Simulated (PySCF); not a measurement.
# C₃H₅F₃OSe: runs on many settings

Aim: see how C₃H₅F₃OSe (`O=[Se@@](CF)CC(F)F`) answers to the choice of functional, basis, grid and SCF options.

Programs: PySCF 2.14.0, with density-fitted response routines of our own. Each step states its level of theory. These are calculated values for one molecule in the gas phase, unless marked as measured. Atoms count from 0, in the outputs and in this text.

1 further run of the same task is left out (for a known fault of the program).

## 1. The starting structure

13 atoms, charge 0, multiplicity 1; geometry from: GFN2-xTB.

Bonds of the start (Å): O0–Se1 1.59, Se1–C2 2.01, C2–F3 1.35, Se1–C4 1.99, C4–C5 1.51, C5–F6 1.36, C5–F7 1.35, C2–H8 1.09, C2–H9 1.09, C4–H10 1.09, C4–H11 1.09, C5–H12 1.10.

## 2. Indirect couplings: PBE0/6-31G*

What the job is given:

```
{"job": {"kind": "j", "xc": "PBE0", "basis": "6-31G*"}, "charge": 0, "multiplicity": 1}
O      0.364366     1.927078     0.604992
Se     0.574218     0.908553    -0.597992
C      2.216044    -0.113755    -0.060148
F      3.275952     0.552211    -0.578600
C     -0.650020    -0.589390    -0.111756
C     -1.997575     0.093534    -0.062944
F     -2.175023     0.762716    -1.234752
F     -3.012588    -0.791704     0.033842
H      2.218842    -1.128455    -0.463921
H      2.289809    -0.088451     1.031989
H     -0.380182    -1.001834     0.860678
H     -0.643250    -1.353098    -0.887631
H     -2.084981     0.823082     0.755269
```

Method: PBE0/6-31G* indirect spin-spin coupling, non-relativistic, gas phase.

On the command line:

```sh
> OMP_NUM_THREADS=1 python probes_run.py task.json out
```

The driver reads the jobs from task.json and runs them one after another.

What it wrote:

```text
coarse grid: 56312 points
cycle   1  E = -2892.1530962809  dE =  4.384e-01  |g| = 1.239e+00  |ddm| = 3.667e+00
cycle   2  E = -2889.8764048896  dE =  2.277e+00  |g| = 3.307e+00  |ddm| = 4.978e+00
cycle   3  E = -2892.3765022525  dE = -2.500e+00  |g| = 5.905e-01  |ddm| = 4.498e+00
cycle   4  E = -2892.4415753479  dE = -6.507e-02  |g| = 1.951e-01  |ddm| = 7.173e-01
cycle   5  E = -2892.4481907679  dE = -6.615e-03  |g| = 3.293e-02  |ddm| = 1.549e-01
cycle   6  E = -2892.4484367157  dE = -2.459e-04  |g| = 1.391e-02  |ddm| = 3.794e-02
cycle   7  E = -2892.4484766763  dE = -3.996e-05  |g| = 3.962e-03  |ddm| = 1.396e-02
cycle   8  E = -2892.4484805378  dE = -3.861e-06  |g| = 7.750e-04  |ddm| = 5.595e-03
final grid: 119584 points
cycle   9  E = -2892.4484514769  dE =  9.641e-08  |g| = 1.179e-03  |ddm| = 2.341e-03
cycle  10  E = -2892.4484506867  dE =  7.901e-07  |g| = 2.276e-03  |ddm| = 3.268e-03
cycle  11  E = -2892.4484517317  dE = -1.045e-06  |g| = 3.094e-04  |ddm| = 2.392e-03
cycle  12  E = -2892.4484517504  dE = -1.873e-08  |g| = 4.174e-05  |ddm| = 3.247e-04
cycle  13  E = -2892.4484517508  dE = -3.388e-10  |g| = 4.940e-06  |ddm| = 3.826e-05
converged SCF energy = -2892.4484517508

Indirect spin-spin couplings (Hz)
  i      j    bonds     total        FC       PSO       DSO        SD
  0 O    2 C    2     -6.491    -6.010    -0.515     0.033         -
  0 O    3 F    3     -0.205     0.002     0.621     0.127    -0.955
  0 O    4 C    2     -5.123    -4.656    -0.498     0.031         -
  0 O    5 C    3     -0.456    -0.485     0.069    -0.040         -
  0 O    6 F    4     -2.759     0.042    -2.497     0.024    -0.328
  0 O    7 F    4     -0.319    -1.007     0.463     0.116     0.110
  0 O    8 H    3      0.036    -0.448     0.071     0.413         -
  0 O    9 H    3     -0.259    -0.068    -0.051    -0.140         -
  0 O   10 H    3      0.066     0.316    -0.239    -0.011         -
  0 O   11 H    3      0.842     0.237     0.156     0.449         -
  0 O   12 H    4     -0.290    -0.033     0.102    -0.359         -
  2 C    3 F    1   -210.942  -237.040    13.538     1.114    11.446
  2 C    4 C    2      1.587     1.601    -0.082     0.069         -
  2 C    5 C    3      3.032     3.068     0.026    -0.062         -
  2 C    6 F    4      3.544     3.712     0.262    -0.414    -0.016
  2 C    7 F    4      0.687     0.791     0.041    -0.207     0.062
  2 C    8 H    1    159.688   158.617    -0.370     1.442         -
  2 C    9 H    1    170.513   169.544    -0.499     1.469         -
  2 C   10 H    3      3.937     3.657    -0.155     0.436         -
  2 C   11 H    3     -0.249    -0.306    -0.100     0.158         -
  2 C   12 H    4     -0.400    -0.182     0.070    -0.288         -
  3 F    4 C    3      9.037    10.443    -1.267    -0.348     0.209
  3 F    5 C    4      1.519     1.621     0.150    -0.331     0.078
  3 F    6 F    5      1.668     1.017     1.905    -1.241    -0.013
  3 F    7 F    5      8.204     5.608     0.528    -0.985     3.054
  3 F    8 H    2     48.590    43.716     7.948    -0.477    -2.597
  3 F    9 H    2     47.132    42.441     7.708    -0.413    -2.604
  3 F   10 H    4     -2.566    -1.582    -0.001    -0.931    -0.052
  3 F   11 H    4     -2.503    -1.653     0.249    -0.898    -0.200
  3 F   12 H    5     -1.081    -0.271     0.518    -1.305    -0.024
  4 C    5 C    1     60.855    61.628    -1.192     0.419         -
  4 C    6 F    2     24.537    27.473    -3.636     0.297     0.404
  4 C    7 F    2     14.559    17.262    -3.207     0.179     0.325
  4 C    8 H    3      0.284     0.074    -0.168     0.378         -
  4 C    9 H    3      0.056     0.020    -0.111     0.148         -
  4 C   10 H    1    157.326   155.483     0.382     1.460         -
  4 C   11 H    1    155.607   153.750     0.378     1.479         -
  4 C   12 H    2      6.693     6.552    -0.090     0.231         -
  5 C    6 F    1   -229.514  -236.573    -5.371     1.390    11.041
  5 C    7 F    1   -239.290  -240.937    -8.989     1.258     9.379
  5 C   10 H    2     -0.037    -0.129    -0.259     0.351         -
  5 C   11 H    2     -6.253    -6.368    -0.207     0.322         -
  5 C   12 H    1    195.661   194.729    -0.827     1.759         -
  6 F    7 F    2    313.574   115.854   121.330    -0.023    76.412
  6 F    8 H    5     -1.318    -0.489     0.237    -0.962    -0.104
  6 F    9 H    5      0.741     1.734     0.604    -1.442    -0.156
  6 F   10 H    3     28.994    31.481    -0.745    -1.637    -0.106
  6 F   11 H    3      2.934     3.329    -0.669     0.521    -0.246
  6 F   12 H    2     51.785    55.171    -0.095     0.057    -3.348
  7 F    8 H    5     -0.421    -0.086     0.173    -0.494    -0.014
  7 F    9 H    5     -0.451    -0.079     0.291    -0.650    -0.012
  7 F   10 H    3      0.046    -0.751     0.872     0.060    -0.135
  7 F   11 H    3      9.392     9.865    -0.660     0.492    -0.306
  7 F   12 H    2     54.328    58.089    -0.163    -0.428    -3.170
  8 H    9 H    2     -7.896    -7.538     1.038    -1.396         -
  8 H   10 H    4      0.575    -0.113    -0.669     1.358         -
  8 H   11 H    4      1.130     0.257    -0.910     1.783         -
  8 H   12 H    5     -0.651     0.024     0.479    -1.153         -
  9 H   10 H    4      0.818    -0.178    -0.978     1.973         -
  9 H   11 H    4     -0.198     0.134     0.261    -0.593         -
  9 H   12 H    5     -0.255     0.016     0.038    -0.310         -
 10 H   11 H    2    -13.092   -13.051     1.036    -1.077         -
 10 H   12 H    3      2.381     1.930    -0.346     0.797         -
 11 H   12 H    3      7.732     8.562     1.448    -2.278         -
```

Wall time 34 s (1 thread of Intel Xeon Platinum 8375C at 2.90GHz, shared host); peak memory 0.87 GiB.

The basis is not made for couplings: without tight functions at the nuclei these values are rough.

Beyond four bonds or across contacts, the largest of 1 Hz or more: F3–F7 8.2 Hz, F3–F6 1.7 Hz, F6–H8 -1.3 Hz, F3–H12 -1.1 Hz.

A choice of the couplings up to four bonds, sorted by the number of bonds; isotopes 13C, 19F, 1H, 17O:

```csv
pair,bonds,J (Hz),Fermi contact (Hz),dihedral (°)
C5–F7,1,-239.3,-240.9,–
C5–F6,1,-229.5,-236.6,–
C2–F3,1,-210.9,-237.0,–
C5–H12,1,195.7,194.7,–
C2–H9,1,170.5,169.5,–
C2–H8,1,159.7,158.6,–
C4–H10,1,157.3,155.5,–
C4–H11,1,155.6,153.8,–
C4–C5,1,60.9,61.6,–
F6–F7,2,313.6,115.9,–
F7–H12,2,54.3,58.1,–
F6–H12,2,51.8,55.2,–
F3–H8,2,48.6,43.7,–
F3–H9,2,47.1,42.4,–
C4–F6,2,24.5,27.5,–
C4–F7,2,14.6,17.3,–
H10–H11,2,-13.1,-13.1,–
H8–H9,2,-7.9,-7.5,–
F6–H10,3,29.0,31.5,170
F7–H11,3,9.4,9.9,52
F3–C4,3,9.0,10.4,166
H11–H12,3,7.7,8.6,176
C2–H10,3,3.9,3.7,46
C2–C5,3,3.0,3.1,164
F6–H11,3,2.9,3.3,-65
H10–H12,3,2.4,1.9,51
C2–F6,4,3.5,3.7,–
O0–F6,4,-2.8,0.0,–
F3–H10,4,-2.6,-1.6,–
F3–H11,4,-2.5,-1.7,–
F3–C5,4,1.5,1.6,–
H8–H11,4,1.1,0.3,–
```

The spin-dipole term was solved for some atoms only; pairs without it lack that part.

The response was solved for the nuclei of C, F, H alone, so couplings that need other nuclei can be missing.

Quadrupole couplings from the field gradients of the same density:

```csv
atom,isotope,eQq/h (MHz),η
O0,17O,-10.2,0.33
```

## 3. NMR shieldings: BP86/3-21G

Settings changed since step 2:

```diff
@@ -1,2 +1,2 @@
-{"job": {"kind": "j", "xc": "PBE0", "basis": "6-31G*"}, "charge": 0, "multiplicity": 1}
+{"job": {"kind": "nmr", "xc": "BP86", "basis": "3-21G", "pop": true, "scf": {"aux": "sto-3g", "guess": "random", "max_cycle": 66}}, "charge": 0, "multiplicity": 1}
 O      0.364366     1.927078     0.604992
```

Level: GIAO BP86/3-21G NMR shielding, non-relativistic, gas phase.

What it wrote:

```text
start from random orthonormal orbitals
final grid: 119584 points
cycle   1  E = -2832.5259856994  dE = -9.851e+02  |g| = 9.455e+00  |ddm| = 8.705e+01
cycle   2  E = -2603.1375368952  dE =  2.294e+02  |g| = 1.598e+01  |ddm| = 7.778e+01
cycle   3  E = -2866.6447334171  dE = -2.635e+02  |g| = 5.885e+00  |ddm| = 6.623e+01
cycle   4  E = -2849.2120094257  dE =  1.743e+01  |g| = 6.952e+00  |ddm| = 2.450e+01
cycle   5  E = -2877.5875648596  dE = -2.838e+01  |g| = 5.142e+00  |ddm| = 2.230e+01
cycle   6  E = -2887.2692303754  dE = -9.682e+00  |g| = 2.404e+00  |ddm| = 8.792e+00
cycle   7  E = -2876.0979061456  dE =  1.117e+01  |g| = 5.059e+00  |ddm| = 8.199e+00
cycle   8  E = -2888.6141546316  dE = -1.252e+01  |g| = 6.861e-01  |ddm| = 7.589e+00
cycle   9  E = -2888.7208483713  dE = -1.067e-01  |g| = 3.805e-01  |ddm| = 1.072e+00
cycle  10  E = -2888.7422489482  dE = -2.140e-02  |g| = 2.277e-01  |ddm| = 6.775e-01
cycle  11  E = -2888.7564415539  dE = -1.419e-02  |g| = 3.585e-02  |ddm| = 3.453e-01
cycle  12  E = -2888.7565237080  dE = -8.215e-05  |g| = 3.192e-02  |ddm| = 9.353e-02
cycle  13  E = -2888.7567905542  dE = -2.668e-04  |g| = 3.400e-03  |ddm| = 5.198e-02
cycle  14  E = -2888.7567932162  dE = -2.662e-06  |g| = 1.743e-03  |ddm| = 7.336e-03
cycle  15  E = -2888.7567939748  dE = -7.586e-07  |g| = 4.252e-04  |ddm| = 2.445e-03
cycle  16  E = -2888.7567940042  dE = -2.941e-08  |g| = 1.621e-04  |ddm| = 5.729e-04
cycle  17  E = -2888.7567940104  dE = -6.264e-09  |g| = 4.062e-05  |ddm| = 2.979e-04
cycle  18  E = -2888.7567940109  dE = -4.411e-10  |g| = 1.632e-05  |ddm| = 9.650e-05
converged SCF energy = -2888.7567940109

GIAO shielding tensors (ppm)
atom      isotropic    diamagn.    paramagn.     s11        s22        s33       span
  0 O      273.443     389.976    -116.532     40.582    300.576    479.171    438.589
  1 Se    1581.458    2971.471   -1390.014   1185.413   1552.246   2006.714    821.301
  2 C      138.162     256.492    -118.330    106.820    139.310    168.356     61.536
  3 F      370.855     462.023     -91.168    340.766    357.125    414.675     73.910
  4 C      170.633     253.150     -82.517    149.397    173.821    188.681     39.283
  5 C      124.253     246.720    -122.467     98.565    128.828    145.366     46.801
  6 F      341.102     466.000    -124.899    268.808    360.830    393.667    124.858
  7 F      333.993     463.371    -129.378    259.905    354.174    387.899    127.994
  8 H       33.528      35.741      -2.214     28.142     34.874     37.569      9.427
  9 H       33.661      34.962      -1.302     28.262     35.205     37.516      9.254
 10 H       36.268      37.075      -0.808     30.443     36.923     41.437     10.994
 11 H       35.715      37.192      -1.477     30.935     35.551     40.657      9.722
 12 H       32.826      31.606       1.220     28.362     33.744     36.373      8.011
```

Run time: 14 s. Hardware: 1 thread of Intel Xeon Platinum 8375C at 2.90GHz, shared host.

It converged, yet the result is unsound: the fitting basis sto-3g is not made for Coulomb and exchange fitting here.

(Continued in part 2 of 2.)
